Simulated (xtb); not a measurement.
**CH5GaNO (SMILES C[O][Ga][NH2]) at GFN2-xTB**

What is the vertical ionisation energy of CH5GaNO at GFN2-xTB? 

The calculation is run with xtb 6.7.1.

19 further runs of the same task are left out: 19 set aside as unsound or not needed.

## 1. The structure to begin with

The species is CH5GaNO (9 atoms), meant as a doublet with charge 0. As SMILES, `C[O][Ga][NH2]`. Geometry: a GFN2-xTB relaxation, a rough one for these elements and not checked as a minimum. This is one conformer, not always the lowest.

Bond lengths: C1–O2 1.402 Å, O2–Ga3 1.773 Å, Ga3–N4 1.979 Å, C1–H5 1.094 Å, C1–H6 1.094 Å, C1–H7 1.094 Å, N4–H8 1.019 Å, N4–H9 1.018 Å. Some angles: C1–O2–Ga3 161.2°, O2–Ga3–N4 110.1°, O2–C1–H5 109.5°, O2–C1–H6 109.6°, O2–C1–H7 111.4°, Ga3–N4–H8 108.8°, Ga3–N4–H9 111.7°, H5–C1–H6 109.2°, H5–C1–H7 108.5°, H6–C1–H7 108.6°.

## 2. Energy and gradient at GFN2-xTB

File mol.xyz:

```xyz
9
start
C      0.595110     1.377510    -1.136090
O      0.399640     0.329650    -0.225610
Ga     0.712470    -0.889270     1.023170
N     -0.995140    -1.642350     1.681520
H      0.294100     1.052420    -2.136470
H     -0.010030     2.238790    -0.839600
H      1.644250     1.684720    -1.171350
H     -1.710680    -1.504670     0.969840
H     -0.929710    -2.646790     1.834600
```

On the command line:

```
$ xtb mol.xyz --grad --uhf 1 --json --gfn 2 > run.log
```

Log (excerpt; [...] marks lines left out):

```text
* xtb version 6.7.1
[...]
          :  # basis functions                  27          :
[...]
          :  # electrons                        23          :
[...]
          :  Hamiltonian                  GFN2-xTB          :
[...]
          :  net charge                          0          :
          :  unpaired electrons                  1          :
[...]
   *** convergence criteria satisfied after 12 iterations ***
[...]
         ::                     SUMMARY                     ::
         :::::::::::::::::::::::::::::::::::::::::::::::::::::
         :: total energy             -12.872633781714 Eh    ::
         :: gradient norm              0.000246344327 Eh/a0 ::
         :: HOMO-LUMO gap              5.818631725832 eV    ::
         ::.................................................::
         :: SCC energy               -12.970778397196 Eh    ::
         :: -> isotropic ES            0.041934392986 Eh    ::
         :: -> anisotropic ES          0.002596142628 Eh    ::
         :: -> anisotropic XC          0.004504185842 Eh    ::
         :: -> dispersion             -0.003616792473 Eh    ::
         :: repulsion energy           0.098144615482 Eh    ::
         :: add. restraining           0.000000000000 Eh    ::
         :: total charge               0.000000000000 e     ::
         :::::::::::::::::::::::::::::::::::::::::::::::::::::
[...]
        12        1.0000           -0.3510563              -9.5527 (HOMO)
        13                         -0.1372255              -3.7341 (LUMO)
[...]
     #   Z          covCN         q      C6AA      α(0)
     1   6 C        3.626     0.052    20.117     6.462
     2   8 O        1.607    -0.381    20.512     6.112
     3  31 Ga       1.552     0.224   221.461    33.919
     4   7 N        2.512    -0.376    29.762     8.102
     5   1 H        0.924     0.040     2.451     2.449
     6   1 H        0.924     0.041     2.436     2.441
     7   1 H        0.924     0.042     2.417     2.431
     8   1 H        0.860     0.183     1.197     1.714
     9   1 H        0.860     0.174     1.247     1.749
[...]
     #   Z sym  total        # sym  WBO       # sym  WBO       # sym  WBO
 ---------------------------------------------------------------------------
     1   6 C    3.959 --     2 O    0.986     6 H    0.975     5 H    0.975
                             7 H    0.969
     2   8 O    2.289 --     3 Ga   1.184     1 C    0.986
     3  31 Ga   2.409 --     2 O    1.184     4 N    1.074
     4   7 N    3.046 --     3 Ga   1.074     9 H    0.929     8 H    0.924
     5   1 H    0.998 --     1 C    0.975
     6   1 H    0.998 --     1 C    0.975
     7   1 H    0.998 --     1 C    0.969
     8   1 H    0.966 --     4 N    0.924
     9   1 H    0.970 --     4 N    0.929
 ---------------------------------------------------------------------------
[...]
molecular dipole:
                 x           y           z       tot (Debye)
 q only:        0.036      -0.316      -0.091
   full:        0.266      -0.449      -0.256       1.478
molecular quadrupole (traceless):
[...]
          | TOTAL ENERGY              -12.872633781714 Eh   |
          | GRADIENT NORM               0.000246344327 Eh/α |
          | HOMO-LUMO GAP               5.818631725832 eV   |
           -------------------------------------------------
[...]
```

Standard error:

```text
normal termination of xtb
```

Run time: 0.052 s. Hardware: 1 thread of Intel Xeon Platinum 8259CL at 2.50GHz (Skylake/Cascade Lake), shared host.

## 3. The singlet cation at the same level

File xcontrol:

```
$chrg 1
$spin 0
$end
```

File start.xyz:

```xyz
9
CH5GaNO
C      0.595110     1.377510    -1.136090
O      0.399640     0.329650    -0.225610
Ga     0.712470    -0.889270     1.023170
N     -0.995140    -1.642350     1.681520
H      0.294100     1.052420    -2.136470
H     -0.010030     2.238790    -0.839600
H      1.644250     1.684720    -1.171350
H     -1.710680    -1.504670     0.969840
H     -0.929710    -2.646790     1.834600
```

On the command line:

```
$ xtb start.xyz --input xcontrol --json --grad --parallel 1 | tee start.out
```

Log (excerpt; [...] marks lines left out):

```text
* xtb version 6.7.1
[...]
          :  # basis functions                  27          :
[...]
          :  # electrons                        22          :
[...]
          :  Hamiltonian                  GFN2-xTB          :
[...]
          :  net charge                          1          :
          :  unpaired electrons                  0          :
[...]
   *** convergence criteria satisfied after 15 iterations ***
[...]
         ::                     SUMMARY                     ::
         :::::::::::::::::::::::::::::::::::::::::::::::::::::
         :: total energy             -12.402106603536 Eh    ::
         :: gradient norm              0.028042481307 Eh/a0 ::
         :: HOMO-LUMO gap              0.874416478440 eV    ::
         ::.................................................::
         :: SCC energy               -12.500251219019 Eh    ::
         :: -> isotropic ES            0.124014775829 Eh    ::
         :: -> anisotropic ES         -0.008993550627 Eh    ::
         :: -> anisotropic XC          0.010481046197 Eh    ::
         :: -> dispersion             -0.003057673240 Eh    ::
         :: repulsion energy           0.098144615482 Eh    ::
         :: add. restraining           0.000000000000 Eh    ::
         :: total charge               1.000000000007 e     ::
         :::::::::::::::::::::::::::::::::::::::::::::::::::::
[...]
        11        2.0000           -0.6185827             -16.8325 (HOMO)
        12                         -0.5864485             -15.9581 (LUMO)
[...]
     #   Z          covCN         q      C6AA      α(0)
     1   6 C        3.626     0.018    20.698     6.555
     2   8 O        1.607    -0.251    18.204     5.758
     3  31 Ga       1.552     0.514   214.064    33.347
     4   7 N        2.512    -0.250    26.554     7.653
     5   1 H        0.924     0.137     1.482     1.904
     6   1 H        0.924     0.138     1.479     1.902
     7   1 H        0.924     0.161     1.319     1.796
     8   1 H        0.860     0.265     0.827     1.424
     9   1 H        0.860     0.269     0.814     1.413
[...]
          | TOTAL ENERGY              -12.402106603536 Eh   |
          | GRADIENT NORM               0.028042481307 Eh/α |
          | HOMO-LUMO GAP               0.874416478440 eV   |
           -------------------------------------------------
[...]
```

Standard error:

```text
normal termination of xtb
```

Wall time 0.048 s (1 thread of Intel Xeon Platinum 8259CL at 2.50GHz (Skylake/Cascade Lake), shared host).

## 4. Results

At GFN2-xTB:

```
                                          quantity         value
                     doublet CH5GaNO: total energy  -12.87263 Eh
                    doublet CH5GaNO: dipole moment        1.48 D
      doublet CH5GaNO: HOMO energy (partly filled)      -9.55 eV
                      doublet CH5GaNO: LUMO energy      -3.73 eV
                doublet CH5GaNO: dispersion energy  -9.50 kJ/mol
         doublet CH5GaNO: largest force on an atom    0.008 eV/Å
   doublet CH5GaNO: mean polarisability (D4 model)    65.4 bohr³
                      singlet cation: total energy  -12.40211 Eh
                       singlet cation: HOMO energy     -16.83 eV
                       singlet cation: LUMO energy     -15.96 eV
                     singlet cation: HOMO–LUMO gap       0.87 eV
                 singlet cation: dispersion energy  -8.03 kJ/mol
          singlet cation: largest force on an atom    0.781 eV/Å
    singlet cation: mean polarisability (D4 model)    61.8 bohr³
vertical ionisation energy (to the singlet cation)     12.804 eV
```

In words: Removing an electron at fixed nuclei costs 12.80 eV (295 kcal/mol). Only the singlet of the ionised species was computed; a triplet could lie lower. No empirical shift is applied, and without it xTB methods put this difference several eV too high. Mulliken charges (doublet CH5GaNO) run from -0.38 on O2 to +0.22 on Ga3.
